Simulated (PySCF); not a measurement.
# CH5AlF3NS: core binding energies at several levels of theory, part 2 of 4

PySCF 2.14.0. Atoms count from 0.

**5. Core holes by ΔSCF: PBE0, X2C**

What the job is given:

```
{"job": {"kind": "xps", "xc": "PBE0"}, "charge": 0, "multiplicity": 1}
N      2.191538     0.387915    -0.236586
Al     0.458632    -0.718012    -0.067277
S     -0.775325     1.156469     0.371369
C     -2.316572     0.278130     0.654248
F     -2.768991     0.418341     1.896402
F     -3.284328     0.676234    -0.164679
F     -2.153824    -1.052615     0.449418
H      2.371608     0.919490     0.617806
H      2.144249     1.056916    -1.007805
H      3.004377    -0.208956    -0.400348
H      0.341186    -1.309998    -1.540867
H      0.826489    -1.631873     1.183633
```

With the program's defaults for keys left out, this is: delta-SCF UKS PBE0, pcX-2 on the ionised atom, pcseg-1 elsewhere, spin-free X2C.

Log:

```text
ground state, core basis on atom 0 (N), 162 functions
  cycle   1  E = -1036.87940234  |g| = 8.53e-01
  cycle   2  E = -1036.73943322  |g| = 1.27e+00
  cycle   3  E = -1037.02440253  |g| = 5.87e-02
  cycle   4  E = -1037.02523845  |g| = 2.46e-02
  cycle   5  E = -1037.02540563  |g| = 5.60e-03
  cycle   6  E = -1037.02541324  |g| = 1.73e-03
  cycle   7  E = -1037.02541232  |g| = 3.78e-04
  E(ground) = -1037.02576422 Eh
hole in N 1s of atom 0
  cycle   1  E = -1021.36970581  |g| = 1.86e+00
  cycle   2  E = -1019.86203861  |g| = 2.15e+00
  cycle   3  E = -1021.84944877  |g| = 5.72e-01
  cycle   4  E = -1022.02189150  |g| = 1.93e-01
  cycle   5  E = -1022.03725961  |g| = 1.06e-01
  cycle   6  E = -1022.04116211  |g| = 2.40e-02
  cycle   7  E = -1022.04135652  |g| = 6.63e-03
  cycle   8  E = -1022.04137801  |g| = 2.32e-03
  cycle   9  E = -1022.04138033  |g| = 7.65e-04
  cycle  10  E = -1022.04138116  |g| = 3.98e-04
  E(ion) = -1022.04185004 Eh   <S^2> = 0.7601   hole on atom = 1.000   binding energy = 407.733 eV
ground state, core basis on atom 1 (Al), 173 functions
  cycle   1  E = -1037.05773737  |g| = 1.78e-01
  cycle   2  E = -1037.05776704  |g| = 3.20e-02
  cycle   3  E = -1037.05775570  |g| = 2.99e-02
  cycle   4  E = -1037.05792947  |g| = 4.29e-03
  cycle   5  E = -1037.05793148  |g| = 4.44e-04
  E(ground) = -1037.05796680 Eh
hole in Al 1s of atom 1
  cycle   1  E = -978.53582013  |g| = 4.02e+00
  cycle   2  E = -978.99686263  |g| = 1.79e+00
  cycle   3  E = -979.43190000  |g| = 4.62e-01
  cycle   4  E = -979.53024456  |g| = 2.22e-01
  cycle   5  E = -979.55976335  |g| = 5.30e-02
  cycle   6  E = -979.56070794  |g| = 1.61e-02
  cycle   7  E = -979.56079322  |g| = 3.06e-03
  cycle   8  E = -979.56079869  |g| = 9.55e-04
  cycle   9  E = -979.56079930  |g| = 2.56e-04
  E(ion) = -979.56083924 Eh   <S^2> = 0.7519   hole on atom = 1.000   binding energy = 1564.577 eV
hole in Al 2p of atom 1
  cycle   1  E = -1033.83672344  |g| = 1.08e+00
  cycle   2  E = -1033.89632524  |g| = 7.96e-01
  cycle   3  E = -1034.09825276  |g| = 1.74e-01
  cycle   4  E = -1034.11636389  |g| = 5.88e-02
  cycle   5  E = -1034.11792003  |g| = 2.79e-02
  cycle   6  E = -1034.11819155  |g| = 3.05e-03
  cycle   7  E = -1034.11819619  |g| = 9.15e-04
  cycle   8  E = -1034.11819710  |g| = 4.54e-04
  E(ion) = -1034.11824406 Eh   <S^2> = 0.7520   hole on atom = 1.003   binding energy = 79.994 eV
  2p3/2 = 79.764 eV   2p1/2 = 80.196 eV
ground state, core basis on atom 2 (S), 173 functions
  cycle   1  E = -1037.15123647  |g| = 2.76e-01
  cycle   2  E = -1037.15133209  |g| = 2.84e-02
  cycle   3  E = -1037.15132016  |g| = 2.50e-02
  cycle   4  E = -1037.15143031  |g| = 6.56e-03
  cycle   5  E = -1037.15143657  |g| = 8.04e-04
  cycle   6  E = -1037.15143656  |g| = 6.70e-05
  E(ground) = -1037.15210601 Eh
hole in S 1s of atom 2
  cycle   1  E = -945.03656304  |g| = 5.13e+00
  cycle   2  E = -945.50760884  |g| = 2.04e+00
  cycle   3  E = -945.99376560  |g| = 7.56e-01
  cycle   4  E = -946.21426502  |g| = 2.62e-01
  cycle   5  E = -946.23976362  |g| = 7.04e-02
  cycle   6  E = -946.24130362  |g| = 1.90e-02
  cycle   7  E = -946.24143527  |g| = 6.58e-03
  cycle   8  E = -946.24145364  |g| = 6.99e-04
  cycle   9  E = -946.24145370  |g| = 3.18e-04
  E(ion) = -946.24212089 Eh   <S^2> = 0.7516   hole on atom = 1.000   binding energy = 2473.787 eV
hole in S 2p of atom 2
  cycle   1  E = -1030.51825253  |g| = 1.51e+00
  cycle   2  E = -1030.54741921  |g| = 1.14e+00
  cycle   3  E = -1030.91846491  |g| = 2.62e-01
  cycle   4  E = -1030.94382371  |g| = 9.96e-02
  cycle   5  E = -1030.94658403  |g| = 2.85e-02
  cycle   6  E = -1030.94692711  |g| = 8.03e-03
  cycle   7  E = -1030.94695541  |g| = 1.03e-03
  cycle   8  E = -1030.94695660  |g| = 5.26e-04
  cycle   9  E = -1030.94695703  |g| = 2.33e-04
  E(ion) = -1030.94761808 Eh   <S^2> = 0.7538   hole on atom = 1.001   binding energy = 168.833 eV
  2p3/2 = 168.304 eV   2p1/2 = 169.528 eV
ground state, core basis on atom 3 (C), 162 functions
  cycle   1  E = -1037.02888119  |g| = 6.87e-02
  cycle   2  E = -1037.02869053  |g| = 5.03e-02
  cycle   3  E = -1037.02908029  |g| = 2.32e-02
  cycle   4  E = -1037.02918295  |g| = 2.81e-03
  cycle   5  E = -1037.02918490  |g| = 5.06e-04
  cycle   6  E = -1037.02918466  |g| = 5.60e-05
  E(ground) = -1037.02965270 Eh
hole in C 1s of atom 3
  cycle   1  E = -1025.54618240  |g| = 1.51e+00
  cycle   2  E = -1019.03268733  |g| = 3.49e+00
  cycle   3  E = -1025.88773942  |g| = 6.13e-01
  cycle   4  E = -1026.04706609  |g| = 3.59e-01
  cycle   5  E = -1026.08601434  |g| = 1.13e-01
  cycle   6  E = -1026.09026520  |g| = 2.07e-02
  cycle   7  E = -1026.09046727  |g| = 7.31e-03
  cycle   8  E = -1026.09049269  |g| = 4.30e-03
  cycle   9  E = -1026.09049976  |g| = 1.18e-03
  cycle  10  E = -1026.09050177  |g| = 4.73e-04
  E(ion) = -1026.09095027 Eh   <S^2> = 0.7681   hole on atom = 1.000   binding energy = 297.657 eV
ground state, core basis on atom 4 (F), 162 functions
  cycle   1  E = -1037.06580317  |g| = 1.11e-01
  cycle   2  E = -1037.06564276  |g| = 5.03e-02
  cycle   3  E = -1037.06569803  |g| = 4.67e-02
  cycle   4  E = -1037.06599714  |g| = 1.38e-03
  cycle   5  E = -1037.06599707  |g| = 6.29e-04
  cycle   6  E = -1037.06599621  |g| = 7.21e-05
  E(ground) = -1037.06657925 Eh
hole in F 1s of atom 4
  cycle   1  E = -1010.71094240  |g| = 2.60e+00
  cycle   2  E = -1010.19108250  |g| = 2.31e+00
  cycle   3  E = -1011.39718910  |g| = 6.70e-01
  cycle   4  E = -1011.55097285  |g| = 3.75e-01
  cycle   5  E = -1011.60983655  |g| = 5.28e-02
  cycle   6  E = -1011.61060364  |g| = 2.53e-02
  cycle   7  E = -1011.61083143  |g| = 4.80e-03
  cycle   8  E = -1011.61084404  |g| = 1.29e-03
  cycle   9  E = -1011.61084518  |g| = 4.28e-04
  E(ion) = -1011.61149241 Eh   <S^2> = 0.7558   hole on atom = 1.000   binding energy = 692.668 eV
```

It took 2.1 min on 1 thread of Arm Neoverse N1, shared host; peak memory 0.73 GiB.

The holes in one table. −ε is the ground-state orbital energy:

```
       hole  stands for                       environment  ΔSCF (eV; 2p as the shell's mean)  −ε (eV)   ⟨S²⟩
  N1s on N0          N0  donor nitrogen of a Lewis adduct                             407.73    394.1  0.760
Al1s on Al1         Al1     aluminium bonded to N, S, 2 H                            1564.58   1530.5  0.752
Al2p on Al1         Al1     aluminium bonded to N, S, 2 H                              79.91     73.3  0.752
  S1s on S2          S2            sulfur bonded to C, Al                            2473.79   2429.3  0.752
  S2p on S2          S2            sulfur bonded to C, Al                             168.71    161.0  0.754
  C1s on C3          C3                        CF3 carbon                             297.66    285.5  0.768
  F1s on F4  F4, F5, F6         fluorine of an SCF3 group                             692.67    675.4  0.756
```

Each hole run stands for the others of its class of like atoms.

With the spin-orbit splitting: Al1 2p3/2 79.76, 2p1/2 80.20 eV; S2 2p3/2 168.30, 2p1/2 169.53 eV. The table gives each 2p level as the mean over the whole 2p shell (two parts 2p3/2, one part 2p1/2), which differs a little from the single hole in the log.

**6. Core holes by ΔSCF: PBE, X2C**

Settings changed since step 5:

```diff
@@ -1,2 +1,2 @@
-{"job": {"kind": "xps", "xc": "PBE0"}, "charge": 0, "multiplicity": 1}
+{"job": {"kind": "xps", "xc": "PBE"}, "charge": 0, "multiplicity": 1}
 N      2.191538     0.387915    -0.236586
```

Method: delta-SCF UKS PBE, pcX-2 on the ionised atom, pcseg-1 elsewhere, spin-free X2C.

Log:

```text
ground state, core basis on atom 0 (N), 162 functions
  cycle   1  E = -1036.83347495  |g| = 8.49e-01
  cycle   2  E = -1036.49730199  |g| = 1.64e+00
  cycle   3  E = -1036.97285027  |g| = 1.13e-01
  cycle   4  E = -1036.97643214  |g| = 4.77e-02
  cycle   5  E = -1036.97701618  |g| = 1.29e-02
  cycle   6  E = -1036.97705286  |g| = 4.38e-03
  cycle   7  E = -1036.97705917  |g| = 8.86e-04
  cycle   8  E = -1036.97705833  |g| = 2.92e-04
  E(ground) = -1036.97748878 Eh
hole in N 1s of atom 0
  cycle   1  E = -1021.33610212  |g| = 1.87e+00
  cycle   2  E = -1011.07096354  |g| = 3.72e+00
  cycle   3  E = -1021.56053405  |g| = 8.43e-01
  cycle   4  E = -1021.93228376  |g| = 4.21e-01
  cycle   5  E = -1022.00134465  |g| = 1.28e-01
  cycle   6  E = -1022.00716747  |g| = 7.08e-02
  cycle   7  E = -1022.00935893  |g| = 1.58e-02
  cycle   8  E = -1022.00945372  |g| = 6.16e-03
  cycle   9  E = -1022.00946931  |g| = 1.87e-03
  cycle  10  E = -1022.00947086  |g| = 6.92e-04
  cycle  11  E = -1022.00947231  |g| = 1.16e-04
  E(ion) = -1022.01007178 Eh   <S^2> = 0.7584   hole on atom = 1.000   binding energy = 407.284 eV
ground state, core basis on atom 1 (Al), 173 functions
  cycle   1  E = -1037.00958313  |g| = 2.28e-01
  cycle   2  E = -1037.00950589  |g| = 4.71e-02
  cycle   3  E = -1037.00931432  |g| = 5.04e-02
  cycle   4  E = -1037.00980406  |g| = 1.10e-02
  cycle   5  E = -1037.00982237  |g| = 1.57e-03
  cycle   6  E = -1037.00982668  |g| = 2.50e-04
  E(ground) = -1037.00990635 Eh
hole in Al 1s of atom 1
  cycle   1  E = -978.51642434  |g| = 4.04e+00
  cycle   2  E = -978.39702646  |g| = 2.27e+00
  cycle   3  E = -979.08103037  |g| = 8.25e-01
  cycle   4  E = -979.42360860  |g| = 4.56e-01
  cycle   5  E = -979.53881979  |g| = 1.79e-01
  cycle   6  E = -979.54972161  |g| = 6.42e-02
  cycle   7  E = -979.55109489  |g| = 1.47e-02
  cycle   8  E = -979.55123587  |g| = 5.05e-03
  cycle   9  E = -979.55124761  |g| = 1.36e-03
  cycle  10  E = -979.55124919  |g| = 3.79e-04
  E(ion) = -979.55132251 Eh   <S^2> = 0.7515   hole on atom = 1.000   binding energy = 1563.528 eV
hole in Al 2p of atom 1
  cycle   1  E = -1033.79561948  |g| = 1.09e+00
  cycle   2  E = -1033.57230473  |g| = 1.12e+00
  cycle   3  E = -1034.00322986  |g| = 3.31e-01
  cycle   4  E = -1034.07294422  |g| = 1.21e-01
  cycle   5  E = -1034.07858792  |g| = 7.60e-02
  cycle   6  E = -1034.08072491  |g| = 1.10e-02
  cycle   7  E = -1034.08078626  |g| = 3.35e-03
  cycle   8  E = -1034.08079263  |g| = 1.46e-03
  cycle   9  E = -1034.08079392  |g| = 3.14e-04
  E(ion) = -1034.08087663 Eh   <S^2> = 0.7514   hole on atom = 1.003   binding energy = 79.703 eV
  2p3/2 = 79.454 eV   2p1/2 = 79.899 eV
ground state, core basis on atom 2 (S), 173 functions
  cycle   1  E = -1037.10323943  |g| = 3.52e-01
  cycle   2  E = -1037.10322547  |g| = 4.86e-02
  cycle   3  E = -1037.10288016  |g| = 5.91e-02
  cycle   4  E = -1037.10356111  |g| = 1.61e-02
  cycle   5  E = -1037.10360615  |g| = 2.95e-03
  cycle   6  E = -1037.10360798  |g| = 5.70e-04
  cycle   7  E = -1037.10360728  |g| = 1.62e-04
  E(ground) = -1037.10445443 Eh
hole in S 1s of atom 2
  cycle   1  E = -945.03301614  |g| = 5.17e+00
  cycle   2  E = -943.61608368  |g| = 2.71e+00
  cycle   3  E = -937.33000425  |g| = 2.69e+00
  cycle   4  E = -946.20050387  |g| = 2.79e-01
  cycle   5  E = -946.19035318  |g| = 3.63e-01
  cycle   6  E = -946.24588877  |g| = 7.53e-02
  cycle   7  E = -946.24757678  |g| = 3.36e-02
  cycle   8  E = -946.24794930  |g| = 7.52e-03
  cycle   9  E = -946.24797069  |g| = 2.58e-03
  cycle  10  E = -946.24797325  |g| = 6.91e-04
  cycle  11  E = -946.24797482  |g| = 2.57e-04
  E(ion) = -946.24882527 Eh   <S^2> = 0.7512   hole on atom = 1.000   binding energy = 2472.308 eV
hole in S 2p of atom 2
  cycle   1  E = -1030.48452421  |g| = 1.52e+00
  cycle   2  E = -1028.81347087  |g| = 1.81e+00
  cycle   3  E = -1030.50643283  |g| = 8.11e-01
  cycle   4  E = -1030.89158174  |g| = 1.96e-01
  cycle   5  E = -1030.90560431  |g| = 1.74e-01
  cycle   6  E = -1030.91671798  |g| = 2.88e-02
  cycle   7  E = -1030.91706265  |g| = 1.07e-02
  cycle   8  E = -1030.91709923  |g| = 4.58e-03
  cycle   9  E = -1030.91710555  |g| = 9.91e-04
  cycle  10  E = -1030.91710756  |g| = 1.51e-04
  E(ion) = -1030.91794814 Eh   <S^2> = 0.7521   hole on atom = 1.001   binding energy = 168.343 eV
  2p3/2 = 167.785 eV   2p1/2 = 169.024 eV
ground state, core basis on atom 3 (C), 162 functions
  cycle   1  E = -1036.97884848  |g| = 8.44e-02
  cycle   2  E = -1036.97800720  |g| = 8.10e-02
  cycle   3  E = -1036.97892513  |g| = 4.11e-02
  cycle   4  E = -1036.97924315  |g| = 5.16e-03
  cycle   5  E = -1036.97925103  |g| = 9.92e-04
  cycle   6  E = -1036.97925229  |g| = 2.33e-04
  E(ground) = -1036.97985173 Eh
hole in C 1s of atom 3
  cycle   1  E = -1025.52417279  |g| = 1.52e+00
  cycle   2  E = -1014.47168228  |g| = 4.30e+00
  cycle   3  E = -1025.55024058  |g| = 1.09e+00
  cycle   4  E = -1025.87248355  |g| = 7.61e-01
  cycle   5  E = -1026.05907560  |g| = 1.62e-01
  cycle   6  E = -1026.07080505  |g| = 4.67e-02
  cycle   7  E = -1026.07203664  |g| = 1.51e-02
  cycle   8  E = -1026.07215933  |g| = 5.62e-03
  cycle   9  E = -1026.07217683  |g| = 1.51e-03
  cycle  10  E = -1026.07217660  |g| = 7.42e-04
  cycle  11  E = -1026.07217640  |g| = 2.23e-04
  E(ion) = -1026.07273636 Eh   <S^2> = 0.7645   hole on atom = 1.000   binding energy = 296.798 eV
ground state, core basis on atom 4 (F), 162 functions
  cycle   1  E = -1037.01639608  |g| = 1.40e-01
  cycle   2  E = -1037.01567426  |g| = 8.34e-02
  cycle   3  E = -1037.01554003  |g| = 8.95e-02
  cycle   4  E = -1037.01667140  |g| = 4.49e-03
  cycle   5  E = -1037.01667673  |g| = 1.80e-03
  cycle   6  E = -1037.01667255  |g| = 1.80e-04
  E(ground) = -1037.01738595 Eh
hole in F 1s of atom 4
  cycle   1  E = -1010.67114539  |g| = 2.61e+00
  cycle   2  E = -1008.55604077  |g| = 2.86e+00
  cycle   3  E = -1010.85803441  |g| = 1.12e+00
  cycle   4  E = -1011.47284897  |g| = 5.05e-01
  cycle   5  E = -1011.56433525  |g| = 1.67e-01
  cycle   6  E = -1011.57399897  |g| = 7.54e-02
  cycle   7  E = -1011.57597313  |g| = 1.70e-02
  cycle   8  E = -1011.57612451  |g| = 5.14e-03
  cycle   9  E = -1011.57613640  |g| = 1.28e-03
  cycle  10  E = -1011.57613664  |g| = 5.40e-04
  cycle  11  E = -1011.57613623  |g| = 1.48e-04
  E(ion) = -1011.57695747 Eh   <S^2> = 0.7547   hole on atom = 1.000   binding energy = 692.269 eV
```

It took 55 s on 1 thread of Arm Neoverse N1, shared host; peak memory 0.61 GiB.

The holes in one table. −ε is the ground-state orbital energy:

```
       hole  stands for                       environment  ΔSCF (eV; 2p as the shell's mean)  −ε (eV)   ⟨S²⟩
  N1s on N0          N0  donor nitrogen of a Lewis adduct                             407.28    383.2  0.758
Al1s on Al1         Al1     aluminium bonded to N, S, 2 H                            1563.53   1509.2  0.752
Al2p on Al1         Al1     aluminium bonded to N, S, 2 H                              79.60     68.4  0.751
  S1s on S2          S2            sulfur bonded to C, Al                            2472.31   2402.3  0.751
  S2p on S2          S2            sulfur bonded to C, Al                             168.20    154.2  0.752
  C1s on C3          C3                        CF3 carbon                             296.80    275.9  0.765
  F1s on F4  F4, F5, F6         fluorine of an SCF3 group                             692.27    661.3  0.755
```

Each hole run stands for the others of its class of like atoms.

With the spin-orbit splitting: Al1 2p3/2 79.45, 2p1/2 79.90 eV; S2 2p3/2 167.78, 2p1/2 169.02 eV. The table gives each 2p level as the mean over the whole 2p shell (two parts 2p3/2, one part 2p1/2), which differs a little from the single hole in the log.

(Continued in part 3 of 4.)
